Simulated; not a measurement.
# CdTeN2: the cost of one run

Computed with an electronic-structure code (DFT PBE+D3(BJ), scalar-relativistic, plane waves, PAW, unless a step's input says otherwise).

13 further runs of the same task are left out: 13 set aside as unsound or not needed. Runs told in other sessions of the task aren't counted.

## (1) The system as given

The structure is monoclinic, space group Cm (No. 8). Conventional cell: a = 8.105 Å, b = 4.680 Å, c = 18.530 Å, α = 90.00°, β = 90.00°, γ = 90.00°. Cd (site symmetry m) is surrounded by 3 Te at 2.75 Å. Around Te (site symmetry m) lie 3 Cd at 2.75 Å. Around N (site symmetry m) lie 1 N at 1.12 Å.

Coordinates:

```
CELL_PARAMETERS angstrom
4.67955 0.00000 0.00000
-2.33977 4.05261 0.00000
0.00000 0.00000 18.52996
ATOMIC_POSITIONS crystal
Cd 0.33333 0.66667 0.24447
Te 0.66667 0.33333 0.21587
N 0.00000 0.50000 0.40259
N 0.00000 0.50000 0.46303
```

This is the geometry of the first run shown, built on a cell relaxed beforehand with the same method.

## (2) The scan

Atoms count from 1 in the order of the input.

N2 stands on one site of a rigid substrate while its tilt and height are varied at a fixed bond length.

The axes are (1) tilt of the N3-N4 axis from the surface normal: 7 values from 0 to 90 °; (2) height of N3 above the plane of Cd1: 6 values from 1.38 to 2.93 Å.

Nothing else is relaxed. Points are written as (first, second).

## (3) Point (0°, 2.93 Å)

The cell repeats along c, and a dipole correction in the vacuum removes the field between the copies.

input.yaml reads:

```yaml
crystal:
  lattice:
    - [4.6795456518, 0.0, 0.0]
    - [-2.3397728259, 4.0526054126, 0.0]
    - [0.0, 0.0, 18.5299552289]
  atoms:
    - { symbol: Cd, position: [0.3333333333, 0.6666666667, 0.2444666041] }
    - { symbol: Te, position: [0.6666666667, 0.3333333333, 0.2158666845] }
    - { symbol: "N", position: [0.0, 0.5, 0.4025889505] }
    - { symbol: "N", position: [0.0, 0.5, 0.4630316222] }
basis:
  ecutwfc: 420
kpoints:
  mp_grid: { grid: [6, 6, 1] }
hamiltonian:
  xc: pbe
  pseudopotentials: { kind: paw, paw: { folder: soft_1 } }
  dispersion: d3bj
scf:
  occupations: { method: gaussian, width: 0.05 }
output:
  forces: true
  eigenvalues: true
  write_density: true
  write_potential: true
  elf: true
  volumetric_format: npy
efield:
  axis: 3
  dipole_correction: true
  ramp_width: 0.04
```

Command:

```bash
$ dft run input.yaml --threads 1 --pin off --max-ram 3072MiB --backend cpu --events-out ev --progress --plain --runs-dir out
```

What time and memory should one allow on 1 thread of Intel Xeon 6975P-C (Granite Rapids), shared host?

About 7.8 s, with a peak of 0.55 GiB.
